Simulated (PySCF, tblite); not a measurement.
# Cl₅CsGeO₆Si₃, a fragment of a glass network (fused 3-rings): infrared bands, NMR shifts, interaction energy and electronic excitations, part 2 of 3

tblite 0.8.0 and PySCF 2.14.0. Atoms count from 0, parts from 1. Earlier steps stand in the parts before.

### 5 Interaction energy: PBE0-D3(BJ)/def2-SVP

The job: settings as JSON, then the geometry in Å.

```
{"job": {"kind": "inter", "xc": "PBE0", "basis": "def2-SVP", "disp": "d3bj", "pairs": false}, "charge": 0, "multiplicity": 1, "parts": [{"atoms": "0-14", "charge": -1, "multiplicity": 1}, {"atoms": "15-15", "charge": 1, "multiplicity": 1}]}
Cl     1.834267    -3.306900    -0.096744
Si     1.361387    -1.500659     0.565055
Cl     2.601992    -0.861968     1.975322
O      1.478563    -0.484462    -0.694261
Si     0.251386     0.257155    -1.470451
Cl     0.705820     0.467146    -3.361065
O     -0.024879     1.675116    -0.779377
Si    -0.504926     1.664226     0.808263
Cl    -1.102873     3.555209     1.142819
O      0.630516     1.274534     1.770858
O     -1.843807     0.690640     0.914914
Ge    -1.586515    -0.896922     0.349254
Cl    -3.183317    -2.123729     0.557532
O     -0.163891    -1.583221     1.115347
O     -1.061209    -0.695468    -1.308334
Cs     1.920861     2.825948     2.772520
```

Level: PBE0-D3(BJ)/def2-SVP interaction energy, counterpoise and uncorrected, gas phase.

The log of the run:

```text
part 1, own basis, geometry of the cluster
coarse grid: 89312 points
cycle   1  E = -5694.5373955440  dE =  2.904e+00  |g| = 1.780e+00  |ddm| = 5.219e+00
cycle   2  E = -5691.4261963654  dE =  3.111e+00  |g| = 3.512e+00  |ddm| = 7.765e+00
cycle   3  E = -5694.8414240806  dE = -3.415e+00  |g| = 1.146e+00  |ddm| = 7.310e+00
cycle   4  E = -5695.1193827827  dE = -2.780e-01  |g| = 2.258e-01  |ddm| = 9.876e-01
cycle   5  E = -5695.1318080811  dE = -1.243e-02  |g| = 1.525e-01  |ddm| = 4.802e-01
cycle   6  E = -5695.1363499500  dE = -4.542e-03  |g| = 3.763e-02  |ddm| = 1.744e-01
cycle   7  E = -5695.1365834715  dE = -2.335e-04  |g| = 1.637e-02  |ddm| = 4.262e-02
cycle   8  E = -5695.1366322046  dE = -4.873e-05  |g| = 3.827e-03  |ddm| = 1.543e-02
cycle   9  E = -5695.1366351310  dE = -2.926e-06  |g| = 1.030e-03  |ddm| = 4.337e-03
final grid: 174800 points
cycle  10  E = -5695.1366173967  dE =  1.661e-07  |g| = 1.688e-03  |ddm| = 4.014e-03
cycle  11  E = -5695.1366163080  dE =  1.089e-06  |g| = 2.940e-03  |ddm| = 3.528e-03
cycle  12  E = -5695.1366179362  dE = -1.628e-06  |g| = 1.821e-04  |ddm| = 2.248e-03
cycle  13  E = -5695.1366179430  dE = -6.850e-09  |g| = 3.960e-05  |ddm| = 2.010e-04
cycle  14  E = -5695.1366179433  dE = -2.765e-10  |g| = 1.219e-05  |ddm| = 5.007e-05
converged SCF energy = -5695.1366179433

part 2, own basis, geometry of the cluster
coarse grid: 8864 points
cycle   1  E = -19.9875010443  dE = -3.146e+00  |g| = 1.536e-01  |ddm| = 1.743e+00
cycle   2  E = -19.9961963651  dE = -8.695e-03  |g| = 3.318e-02  |ddm| = 5.303e-01
cycle   3  E = -19.9966398314  dE = -4.435e-04  |g| = 1.310e-03  |ddm| = 1.065e-01
cycle   4  E = -19.9966406250  dE = -7.936e-07  |g| = 1.854e-05  |ddm| = 3.759e-03
final grid: 15416 points
cycle   5  E = -19.9966406402  dE = -1.083e-10  |g| = 2.652e-06  |ddm| = 8.880e-05
converged SCF energy = -19.9966406402

part 1, own basis, relaxed alone
coarse grid: 89312 points
cycle   1  E = -5694.5515629090  dE =  2.839e+00  |g| = 1.778e+00  |ddm| = 5.204e+00
cycle   2  E = -5692.8256507331  dE =  1.726e+00  |g| = 3.226e+00  |ddm| = 5.437e+00
cycle   3  E = -5695.0213680387  dE = -2.196e+00  |g| = 7.591e-01  |ddm| = 4.654e+00
cycle   4  E = -5695.1413113522  dE = -1.199e-01  |g| = 1.545e-01  |ddm| = 7.842e-01
cycle   5  E = -5695.1449211198  dE = -3.610e-03  |g| = 7.328e-02  |ddm| = 2.277e-01
cycle   6  E = -5695.1460169237  dE = -1.096e-03  |g| = 2.479e-02  |ddm| = 9.719e-02
cycle   7  E = -5695.1461258454  dE = -1.089e-04  |g| = 9.259e-03  |ddm| = 2.434e-02
cycle   8  E = -5695.1461420384  dE = -1.619e-05  |g| = 2.186e-03  |ddm| = 8.993e-03
cycle   9  E = -5695.1461430456  dE = -1.007e-06  |g| = 5.809e-04  |ddm| = 2.476e-03
final grid: 174800 points
cycle  10  E = -5695.1461382450  dE = -2.725e-08  |g| = 9.020e-04  |ddm| = 3.121e-03
cycle  11  E = -5695.1461379529  dE =  2.920e-07  |g| = 1.540e-03  |ddm| = 1.870e-03
cycle  12  E = -5695.1461383999  dE = -4.469e-07  |g| = 8.736e-05  |ddm| = 1.176e-03
cycle  13  E = -5695.1461384015  dE = -1.586e-09  |g| = 2.035e-05  |ddm| = 1.009e-04
cycle  14  E = -5695.1461384015  dE = -8.004e-11  |g| = 8.426e-06  |ddm| = 2.633e-05
converged SCF energy = -5695.1461384015

part 2, own basis, relaxed alone: E = -19.9966406402 (as before)

cluster
final grid: 190208 points
cycle   1  E = -5715.2790657877  dE = -5.986e-02  |g| = 1.150e-01  |ddm| = 1.210e+00
cycle   2  E = -5715.2800657401  dE = -1.000e-03  |g| = 1.065e-01  |ddm| = 2.991e-01
cycle   3  E = -5715.2825473603  dE = -2.482e-03  |g| = 3.829e-02  |ddm| = 1.426e-01
cycle   4  E = -5715.2828235200  dE = -2.762e-04  |g| = 5.944e-03  |ddm| = 3.441e-02
cycle   5  E = -5715.2828301760  dE = -6.656e-06  |g| = 2.214e-03  |ddm| = 8.022e-03
cycle   6  E = -5715.2828310793  dE = -9.034e-07  |g| = 8.853e-04  |ddm| = 2.605e-03
cycle   7  E = -5715.2828312288  dE = -1.494e-07  |g| = 2.142e-04  |ddm| = 9.363e-04
cycle   8  E = -5715.2828312388  dE = -1.007e-08  |g| = 4.787e-05  |ddm| = 2.474e-04
cycle   9  E = -5715.2828312393  dE = -4.329e-10  |g| = 2.109e-05  |ddm| = 6.029e-05
converged SCF energy = -5715.2828312393

part 1 in the basis of the cluster
final grid: 190208 points
cycle   1  E = -5695.1487845906  dE = -1.214e-02  |g| = 3.237e-02  |ddm| = 6.848e-01
cycle   2  E = -5695.1486407345  dE =  1.439e-04  |g| = 4.768e-02  |ddm| = 9.466e-02
cycle   3  E = -5695.1490757230  dE = -4.350e-04  |g| = 9.457e-03  |ddm| = 5.189e-02
cycle   4  E = -5695.1490932069  dE = -1.748e-05  |g| = 2.864e-03  |ddm| = 1.213e-02
cycle   5  E = -5695.1490947848  dE = -1.578e-06  |g| = 1.292e-03  |ddm| = 3.700e-03
cycle   6  E = -5695.1490951075  dE = -3.227e-07  |g| = 2.042e-04  |ddm| = 1.203e-03
cycle   7  E = -5695.1490951155  dE = -8.042e-09  |g| = 7.240e-05  |ddm| = 2.552e-04
cycle   8  E = -5695.1490951166  dE = -1.093e-09  |g| = 2.050e-05  |ddm| = 7.790e-05
cycle   9  E = -5695.1490951167  dE = -7.458e-11  |g| = 7.043e-06  |ddm| = 2.512e-05
converged SCF energy = -5695.1490951167

part 2 in the basis of the cluster
final grid: 190208 points
cycle   1  E = -19.9966440905  dE = -3.435e-06  |g| = 1.139e-04  |ddm| = 1.153e-02
cycle   2  E = -19.9966440965  dE = -5.952e-09  |g| = 1.288e-05  |ddm| = 4.674e-04
cycle   3  E = -19.9966440965  dE = -6.491e-11  |g| = 3.294e-06  |ddm| = 5.168e-05
converged SCF energy = -19.9966440965

Interaction energy (kcal/mol)
  counterpoise      -89.009
  uncorrected       -96.824
  dispersion part    -2.982
  deformation         5.799
  binding           -83.210

Decomposition of the uncorrected value (kcal/mol)
  electrostatic    -142.649
  Pauli              88.731
  orbital           -39.924
  dispersion         -2.982

Charge of each part in the cluster: -0.890 0.890
```

Run time: 3 min. Hardware: 1 thread of AMD EPYC 7R43, shared host; peak memory 1.7 GiB.

Contacts at this geometry (a selection, picked against the atoms' radii; other short pairs can be missing):

```csv
atoms,distance (Å),kind (by distance and angle),angle (°)
O9···Cs15,2.25,bonding distance,–
Cl8···Cs15,3.51,bonding distance,–
Cl2···Cs15,3.83,bonding distance,–
```

The decomposition goes in steps from the parts' own densities: electrostatics between them unchanged, then the rise on making their orbitals orthogonal (called Pauli here; it holds the exchange-correlation between the parts too, so it can be small or negative at long range), then orbital relaxation, then the dispersion term. Charges of the parts share the cluster's density out in proportion to the parts' own densities.

The SCF energies in the log hold no dispersion term; the tabulated energies do.

The parts:

```csv
part,SMILES,deformation (kcal/mol),HOMO alone (eV),charge in the cluster (e)
1,[O-][Si]1(Cl)O[Si]2(Cl)O[Si](Cl)(Cl)[O][Ge]([Cl])([O]1)[O]2,5.80,-3.01,-0.890
2,[Cs+],0.00,-20.17,0.890
```

### 6 TDDFT and polarisability: B3LYP/def2-SVP

Same as in step 5 but for these lines:

```diff
@@ -1,2 +1,2 @@
-{"job": {"kind": "inter", "xc": "PBE0", "basis": "def2-SVP", "disp": "d3bj", "pairs": false}, "charge": 0, "multiplicity": 1, "parts": [{"atoms": "0-14", "charge": -1, "multiplicity": 1}, {"atoms": "15-15", "charge": 1, "multiplicity": 1}]}
+{"job": {"kind": "uv", "xc": "B3LYP", "basis": "def2-SVP", "nstates": 6, "ntriplets": 2, "ip": false}, "charge": 0, "multiplicity": 1, "parts": [{"atoms": "0-14", "charge": -1, "multiplicity": 1}, {"atoms": "15-15", "charge": 1, "multiplicity": 1}]}
 Cl     1.834267    -3.306900    -0.096744
```

Method: TDDFT B3LYP/def2-SVP, vertical, gas phase, core orbitals frozen in the response.

The log of the run:

```text
coarse grid: 98176 points
cycle   1  E = -5716.4972251324  dE = -1.793e-02  |g| = 1.997e+00  |ddm| = 5.610e+00
cycle   2  E = -5713.2345489169  dE =  3.263e+00  |g| = 4.066e+00  |ddm| = 5.495e+00
cycle   3  E = -5717.0158095218  dE = -3.781e+00  |g| = 1.047e+00  |ddm| = 4.531e+00
cycle   4  E = -5717.2469536867  dE = -2.311e-01  |g| = 2.106e-01  |ddm| = 1.145e+00
cycle   5  E = -5717.2524459394  dE = -5.492e-03  |g| = 1.093e-01  |ddm| = 3.098e-01
cycle   6  E = -5717.2550630806  dE = -2.617e-03  |g| = 3.214e-02  |ddm| = 1.447e-01
cycle   7  E = -5717.2552608209  dE = -1.977e-04  |g| = 1.197e-02  |ddm| = 3.455e-02
cycle   8  E = -5717.2552864173  dE = -2.560e-05  |g| = 3.109e-03  |ddm| = 1.106e-02
cycle   9  E = -5717.2552884482  dE = -2.031e-06  |g| = 1.002e-03  |ddm| = 3.796e-03
final grid: 190208 points
cycle  10  E = -5717.2552507804  dE = -1.705e-07  |g| = 1.647e-03  |ddm| = 5.227e-03
cycle  11  E = -5717.2552496463  dE =  1.134e-06  |g| = 2.957e-03  |ddm| = 3.660e-03
cycle  12  E = -5717.2552512974  dE = -1.651e-06  |g| = 2.126e-04  |ddm| = 2.311e-03
cycle  13  E = -5717.2552513064  dE = -8.973e-09  |g| = 3.347e-05  |ddm| = 2.244e-04
cycle  14  E = -5717.2552513066  dE = -2.110e-10  |g| = 1.331e-05  |ddm| = 4.290e-05
converged SCF energy = -5717.2552513066

Static polarisability (au): isotropic 146.320, principal 129.357 136.790 172.813

Singlet excitations
state   eV       nm        f      main configurations
  1   5.2435    236.5   0.04001   H->L 0.98
  2   5.6479    219.5   0.00131   H-1->L 0.98
  3   6.0729    204.2   0.00206   H->L+1 0.98
  4   6.3962    193.8   0.00139   H->L+2 0.99
  5   6.4273    192.9   0.00511   H-1->L+1 0.97
  6   6.4539    192.1   0.00108   H->L+3 0.99

Triplet excitations (Tamm-Dancoff, eV): 5.1993 5.6211

== part 1 alone, relaxed ==
coarse grid: 89312 points
cycle   1  E = -5696.3986244656  dE =  2.906e+00  |g| = 1.966e+00  |ddm| = 5.241e+00
cycle   2  E = -5693.0932034963  dE =  3.305e+00  |g| = 3.868e+00  |ddm| = 7.617e+00
cycle   3  E = -5696.8282456926  dE = -3.735e+00  |g| = 1.132e+00  |ddm| = 6.995e+00
cycle   4  E = -5697.1058819981  dE = -2.776e-01  |g| = 1.735e-01  |ddm| = 1.031e+00
cycle   5  E = -5697.1114660471  dE = -5.584e-03  |g| = 1.486e-01  |ddm| = 4.218e-01
cycle   6  E = -5697.1157558667  dE = -4.290e-03  |g| = 4.125e-02  |ddm| = 1.775e-01
cycle   7  E = -5697.1160385147  dE = -2.826e-04  |g| = 1.741e-02  |ddm| = 4.453e-02
cycle   8  E = -5697.1160937549  dE = -5.524e-05  |g| = 4.004e-03  |ddm| = 1.643e-02
cycle   9  E = -5697.1160969671  dE = -3.212e-06  |g| = 1.088e-03  |ddm| = 4.443e-03
final grid: 174800 points
cycle  10  E = -5697.1160962639  dE =  3.185e-07  |g| = 1.943e-03  |ddm| = 3.926e-03
cycle  11  E = -5697.1160945567  dE =  1.707e-06  |g| = 3.603e-03  |ddm| = 4.041e-03
cycle  12  E = -5697.1160969639  dE = -2.407e-06  |g| = 1.839e-04  |ddm| = 2.631e-03
cycle  13  E = -5697.1160969706  dE = -6.698e-09  |g| = 4.062e-05  |ddm| = 1.810e-04
cycle  14  E = -5697.1160969709  dE = -3.092e-10  |g| = 9.724e-06  |ddm| = 4.437e-05
converged SCF energy = -5697.1160969709

Static polarisability (au): isotropic 120.734, principal 112.687 118.353 131.163

Singlet excitations
state   eV       nm        f      main configurations
  1   4.8079    257.9   0.00562   H->L 0.99
  2   4.9045    252.8   0.00768   H-1->L 1.00
  3   6.3090    196.5   0.00963   H-2->L 0.98
  4   6.4539    192.1   0.00297   H->L+1 0.41, H->L+2 0.37, H->L+3 0.16
  5   6.5443    189.5   0.00397   H->L+1 0.56, H->L+2 0.38
  6   6.5928    188.1   0.00515   H-1->L+1 0.93

Triplet excitations (Tamm-Dancoff, eV): 4.7269 4.8484
```

It took 3.4 min on 1 thread of AMD EPYC 7R43, shared host; peak memory 1.9 GiB.

The orbitals next to the gap, with their largest atomic shares:

| orbital | eV | atoms |
| --- | --- | --- |
| HOMO−3 | -8.53 | Cl0 41 %, O3 22 %, Cl2 14 % |
| HOMO−2 | -8.31 | O9 31 %, Cl2 27 %, Cl0 13 % |
| HOMO−1 | -7.52 | O9 68 %, O6 7 %, Cl8 6 % |
| HOMO | -7.14 | O9 65 %, Cs15 13 %, Si7 7 % |
| LUMO | -1.17 | Cs15 95 % |
| LUMO+1 | -0.33 | Ge11 27 %, Cs15 24 %, Cl12 16 % |
| LUMO+2 | -0.11 | Cs15 96 % |

With each of the 6 states as a Gaussian band of 0.4 eV half-width at 1/e, the curve within the window shown has maxima at 237 nm (ε 1,600), 195 nm (ε 350) L/(mol cm). Beyond the last state computed it falls off for lack of states. The curve at chosen wavelengths:

```csv
nm,ε (L/mol/cm)
184,161
187,238
191,321
194,349
197,345
201,305
204,269
207,250
211,276
214,352
217,485
221,746
224,983
227,1222
230,1430
234,1606
237,1640
240,1587
244,1407
247,1218
250,1010
254,742
257,564
260,415
264,263
267,181
```

Ground-state properties from the same run:

| property | computed |
| --- | --- |
| dipole moment (D) | 7.60 |
| polarisability (Å³) | 21.68 |
| HOMO–LUMO gap (eV) | 5.97 |
| −ε(HOMO) (eV) | 7.14 |

Against the parts alone, each relaxed by itself:

```csv
part,S1 alone (eV),f,α alone (Å³)
1,4.81,0.006,17.89
```

### 7 Ultraviolet spectrum: HF/def2-SVP

Same as in step 6 but for these lines:

```diff
@@ -1,2 +1,2 @@
-{"job": {"kind": "uv", "xc": "B3LYP", "basis": "def2-SVP", "nstates": 6, "ntriplets": 2, "ip": false}, "charge": 0, "multiplicity": 1, "parts": [{"atoms": "0-14", "charge": -1, "multiplicity": 1}, {"atoms": "15-15", "charge": 1, "multiplicity": 1}]}
+{"job": {"kind": "uv", "xc": "HF", "basis": "def2-SVP", "nstates": 6, "ntriplets": 0, "tda": true}, "charge": 0, "multiplicity": 1, "parts": [{"atoms": "0-14", "charge": -1, "multiplicity": 1}, {"atoms": "15-15", "charge": 1, "multiplicity": 1}]}
 Cl     1.834267    -3.306900    -0.096744
```

Level: TDA HF/def2-SVP, vertical, gas phase, core orbitals frozen in the response.

The log of the run:

```text
final grid: 190208 points
cycle   1  E = -5707.4434555597  dE =  2.366e-01  |g| = 1.391e+00  |ddm| = 5.346e+00
cycle   2  E = -5707.7087523520  dE = -2.653e-01  |g| = 8.535e-01  |ddm| = 2.030e+00
cycle   3  E = -5707.8451224804  dE = -1.364e-01  |g| = 1.107e-01  |ddm| = 7.946e-01
cycle   4  E = -5707.8479938167  dE = -2.871e-03  |g| = 4.087e-02  |ddm| = 1.489e-01
cycle   5  E = -5707.8483887241  dE = -3.949e-04  |g| = 8.416e-03  |ddm| = 4.772e-02
cycle   6  E = -5707.8484119611  dE = -2.324e-05  |g| = 2.600e-03  |ddm| = 1.271e-02
cycle   7  E = -5707.8484143729  dE = -2.412e-06  |g| = 6.727e-04  |ddm| = 3.989e-03
cycle   8  E = -5707.8484146099  dE = -2.370e-07  |g| = 2.256e-04  |ddm| = 1.465e-03
cycle   9  E = -5707.8484146309  dE = -2.103e-08  |g| = 6.791e-05  |ddm| = 4.269e-04
cycle  10  E = -5707.8484146326  dE = -1.750e-09  |g| = 2.306e-05  |ddm| = 1.225e-04
cycle  11  E = -5707.8484146328  dE = -1.837e-10  |g| = 5.921e-06  |ddm| = 3.994e-05
converged SCF energy = -5707.8484146328

Static polarisability (au): isotropic 125.846, principal 114.434 119.715 143.390

Singlet excitations
state   eV       nm        f      main configurations
  1   7.9532    155.9   0.04822   H->L 0.64, H->L+4 0.18
  2   8.7550    141.6   0.00968   H-1->L 0.58, H-1->L+3 0.13, H-1->L+4 0.12
  3   8.9853    138.0   0.00671   H->L+1 0.84
  4   9.1044    136.2   0.01016   H->L+2 0.76
  5   9.2297    134.3   0.04850   H->L+3 0.47, H-2->L 0.16
  6   9.2862    133.5   0.01257   H-2->L 0.19, H->L+3 0.14, H->L 0.11

== part 1 alone, relaxed ==
final grid: 174800 points
cycle   1  E = -5687.6209832598  dE =  3.118e+00  |g| = 1.332e+00  |ddm| = 4.945e+00
cycle   2  E = -5687.8610551410  dE = -2.401e-01  |g| = 8.417e-01  |ddm| = 1.889e+00
cycle   3  E = -5687.9930827889  dE = -1.320e-01  |g| = 1.001e-01  |ddm| = 7.524e-01
cycle   4  E = -5687.9956232244  dE = -2.540e-03  |g| = 4.212e-02  |ddm| = 1.461e-01
cycle   5  E = -5687.9960387389  dE = -4.155e-04  |g| = 7.673e-03  |ddm| = 4.873e-02
cycle   6  E = -5687.9960592973  dE = -2.056e-05  |g| = 2.665e-03  |ddm| = 1.183e-02
cycle   7  E = -5687.9960623896  dE = -3.092e-06  |g| = 7.541e-04  |ddm| = 4.967e-03
cycle   8  E = -5687.9960626936  dE = -3.040e-07  |g| = 2.832e-04  |ddm| = 1.657e-03
cycle   9  E = -5687.9960627319  dE = -3.832e-08  |g| = 9.526e-05  |ddm| = 5.924e-04
cycle  10  E = -5687.9960627362  dE = -4.309e-09  |g| = 3.147e-05  |ddm| = 2.000e-04
cycle  11  E = -5687.9960627367  dE = -4.966e-10  |g| = 9.458e-06  |ddm| = 6.586e-05
converged SCF energy = -5687.9960627367

Static polarisability (au): isotropic 105.325, principal 99.494 103.560 112.920

Singlet excitations
state   eV       nm        f      main configurations
  1   9.0830    136.5   0.04954   H-1->L 0.40, H-1->L+2 0.15, H-1->L+3 0.11
  2   9.1507    135.5   0.16136   H->L 0.40, H->L+2 0.12, H->L+3 0.10
  3  10.0586    123.3   0.01446   H-1->L+9 0.22, H-1->L+2 0.16, H-1->L+10 0.13
  4  10.1832    121.8   0.01418   H->L+2 0.11, H-1->L+2 0.08
  5  10.4180    119.0   0.01183   H->L 0.13, H->L+9 0.13, H->L+6 0.12
  6  10.5024    118.1   0.02363   H-13->L 0.33, H-11->L 0.25
```

Wall time 89 s (1 thread of AMD EPYC 7R43, shared host); peak memory 1.6 GiB.

In short: HOMO -11.23 eV, LUMO 0.04 eV; lowest singlet 7.95 eV.

(Part 2 of 3 ends here.)
